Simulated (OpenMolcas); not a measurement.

We compute the energy (singlet GeH2O, HF/ANO-S-MB), then a single-point energy (singlet GeH2O, CASSCF(2,2)/ANO-S-VDZ), then a single-point energy (singlet GeH2O, CASPT2(2,2)/ANO-S-VDZ), then a single-point energy (triplet GeH2O, CASPT2(2,2)/ANO-S-VDZ) of GeH2O. 

The calculation is run with OpenMolcas 26.06.

**1. The molecule**

The species is GeH2O (4 atoms), meant as a singlet with charge 0. SMILES: `[O]=[GeH2]`. Geometry: a GFN2-xTB relaxation, a rough one for these elements and not checked as a minimum.

Bond lengths: O1–Ge2 1.574 Å, Ge2–H3 1.525 Å, Ge2–H4 1.525 Å. Angles: O1–Ge2–H3 124.2°, O1–Ge2–H4 124.2°, H3–Ge2–H4 111.5°.

**2. A single-point energy at HF/ANO-S-MB (run 1)**

mol.xyz reads:

```xyz
4

O     -0.057340    -0.939430     1.305970
Ge    -0.001210    -0.020580     0.028630
H     -1.112200     0.070350    -1.011580
H      1.170750     0.889670    -0.323020
```

step1.inp reads:

```
* GeH2O Hartree-Fock

&gateway
 coord=mol.xyz
 basis=ANO-S-MB
 group=NoSym

&seward

&scf
 prorbitals=1 1
```

The run is started by

```
export MOLCAS_MEM=1860
pymolcas step1.inp > step1.log
```

The program printed, cut to the lines that bear on the results:

```text
--- Start Module: gateway ---
[...]
--- Stop Module: gateway /rc=_RC_ALL_IS_WELL_ ---
--- Start Module: seward ---
[...]
      Basis functions           25
--- Stop Module: seward /rc=_RC_ALL_IS_WELL_ ---
[...]
--- Start Module: scf ---
[...]
       Convergence after  10 Iterations
[...]
::    Total SCF energy                              -2151.1609291501
[...]
      Total spin, S                                     0.0000000000
[...]
      Total electronic charge=   42.000000
      Total            charge=   -0.000000
[...]
      Dipole Moment (debye):
      Origin of the operator (angstrom)=   -0.0103   -0.1695    0.2356
                   X=  1.0349E-01               Y=  1.6832E+00               Z= -2.3394E+00           Total=  2.8839E+00
      Quadrupole Moment (debye*angstrom):
[...]
--- Stop Module: scf /rc=_RC_ALL_IS_WELL_ ---
[...]
```

Wall time 2.2 s (1 thread of Arm Neoverse V1, shared host); peak memory 0.37 GiB.

**3. The energy at CASSCF(2,2)/ANO-S-VDZ (RICD fitting) (run 2)**

mol.xyz is that of step 2.

step2.input reads:

```
>>> EXPORT MOLCAS_PRINT=2

&gateway
  coord = mol.xyz
  basis = ANO-S-MB
  group = NoSym

&seward

&rasscf
  fileorb = $CurrDir/step1.ScfOrb
  spin = 1
  nactel = 2 0 0
  inactive = 20
  ras2 = 2
  orblisting = Nothing
>>> COPY $Project.RunFile RUNFIL1
>>> COPY $Project.RasOrb INPORB

&gateway
  coord = mol.xyz
  basis = ANO-S-VDZ
  group = NoSym
  ricd

&seward
>>> COPY $Project.RunFile RUNFIL2

&expbas

&rasscf
  fileorb = $Project.ExpOrb
  spin = 1
  nactel = 2 0 0
  inactive = 20
  ras2 = 2
  orblisting = Nothing
```

The run is started by

```
export MOLCAS_MEM=1860
pymolcas step2.input > step2.log
```

The program printed, cut to the lines that bear on the results:

```text
--- Start Module: gateway ---
[...]
--- Stop Module: gateway /rc=_RC_ALL_IS_WELL_ ---
[...]
      Basis functions           25
[...]
      Number of active orbitals                  2
[...]
      Spin quantum number                      0.0
[...]
      Active orbitals                            2
[...]
      Number of CSFs                             3
[...]
      Number of root(s) required                 1
[...]
      Convergence after 16 iterations
[...]
      printout of CI-coefficients larger than  0.05 for root  1
      energy=   -2151.208564
      conf/sym  11     Coeff  Weight
             1  20   0.95335 0.90888
             3  02  -0.30186 0.09112
      Natural orbitals and occupation numbers for root  1
      sym 1:   1.817765   0.182235
      ************************************************************************************************************************
      *                                                    Final results                                                     *
[...]
::    RASSCF root number  1 Total energy:  -2151.20856407
[...]
      Basis functions           35
[...]
--- Start Module: expbas ---
[...]
--- Stop Module: expbas /rc=_RC_ALL_IS_WELL_ ---
--- Start Module: rasscf ---
[...]
      Convergence after 24 iterations
[...]
      Natural orbitals and occupation numbers for root  1
      sym 1:   1.896636   0.103364
      ************************************************************************************************************************
      *                                                    Final results                                                     *
[...]
::    RASSCF root number  1 Total energy:  -2151.32445675
[...]
      Total electronic charge=   42.000000
      Total            charge=   -0.000000
[...]
      Dipole Moment (debye):
      Origin of the operator (angstrom)=   -0.0103   -0.1695    0.2356
                   X=  1.4713E-01               Y=  2.4041E+00               Z= -3.3418E+00           Total=  4.1193E+00
      Quadrupole Moment (debye*angstrom):
[...]
--- Stop Module: rasscf /rc=_RC_ALL_IS_WELL_ ---
[...]
```

It took 6.3 s on 1 thread of Arm Neoverse V1, shared host; peak memory 0.37 GiB.

Run 3 isn't shown in full; the table further down has it.

**4. The triplet: the energy at CASPT2(2,2)/ANO-S-VDZ (RICD fitting, ipea shift 0.25 Eh, pt2 variant SS) (run 4)**

step4.inp reads:

```
* GeH2O CASPT2

&gateway
 coord
 4
 angstrom
 O       -0.057340      -0.939430       1.305970
 Ge      -0.001210      -0.020580       0.028630
 H       -1.112200       0.070350      -1.011580
 H        1.170750       0.889670      -0.323020
 basis
 ANO-S-VDZ
 group
 NoSym
 ricd

&seward

&rasscf
 fileorb
 $CurrDir/step2.RasOrb
 spin
 3
 nactel
 2 0 0
 inactive
 20
 ras2
 2
 orblisting
 Nothing

&caspt2
 imaginary
 0.2
```

The run is started by

```
export MOLCAS_MEM=1860
pymolcas step4.inp > step4.log
```

The program printed, cut to the lines that bear on the results:

```text
--- Start Module: gateway ---
[...]
--- Stop Module: gateway /rc=_RC_ALL_IS_WELL_ ---
[...]
      Basis functions           35
[...]
--- Start Module: rasscf ---
[...]
      Number of active orbitals                  2
[...]
      Spin quantum number                      1.0
[...]
      Active orbitals                            2
[...]
      Number of CSFs                             1
[...]
      Number of root(s) required                 1
[...]
      Convergence after 13 iterations
[...]
      printout of CI-coefficients larger than  0.05 for root  1
      energy=   -2151.205346
      conf/sym  11     Coeff  Weight
             1  uu   1.00000 1.00000
      Natural orbitals and occupation numbers for root  1
      sym 1:   1.000000   1.000000
      ************************************************************************************************************************
      *                                                    Final results                                                     *
[...]
::    RASSCF root number  1 Total energy:  -2151.20534627
[...]
      Total electronic charge=   42.000000
      Total            charge=   -0.000000
[...]
      Dipole Moment (debye):
      Origin of the operator (angstrom)=   -0.0103   -0.1695    0.2356
                   X=  4.7367E-02               Y=  7.6975E-01               Z= -1.0696E+00           Total=  1.3187E+00
      Quadrupole Moment (debye*angstrom):
[...]
--- Stop Module: rasscf /rc=_RC_ALL_IS_WELL_ ---
[...]
--- Start Module: caspt2 ---
[...]
      E2 (Variational):          -0.1219062513
      Total energy:           -2151.3272525214
[...]
      Reference weight:           0.95035
[...]
::    CASPT2 Root  1     Total energy:  -2151.32725252
[...]
--- Stop Module: caspt2 /rc=_RC_ALL_IS_WELL_ ---
[...]
```

It took 3.6 s on 1 thread of Arm Neoverse V1, shared host; peak memory 0.14 GiB.

**5. Overview of the runs**

```tsv
run	level	integral approximation	active rule	partner	energy (Eh)	dipole moment (D) of the reference	wall time
1	HF/ANO-S-MB	none	–	base	-2151.160929	2.88	2.2 s
2	CASSCF(2,2)/ANO-S-VDZ (RICD fitting)	RICD	pi	base	-2151.324457	4.12	6.3 s
3	CASPT2(2,2)/ANO-S-VDZ (RICD fitting, ipea shift 0.25 Eh, pt2 variant SS)	RICD	pi	base	-2151.479715	4.12	3.3 s
4	CASPT2(2,2)/ANO-S-VDZ (RICD fitting, ipea shift 0.25 Eh, pt2 variant SS)	RICD	pi	triplet	–	–	3.6 s
```

**6. Outcome**

```
                                                    quantity           value
                  run 3, CASPT2(2,2)/ANO-S-VDZ: total energy  -2151.47972 Eh
run 3, CASPT2(2,2)/ANO-S-VDZ: dipole moment (CASSCF density)          4.12 D
```

**Reading.** In run 1 the basis is minimal, so the values are rough. All runs together took 16 s, the longest 6.3 s. 1 of the 4 runs ended normally but are set aside, since settings or state are in doubt.
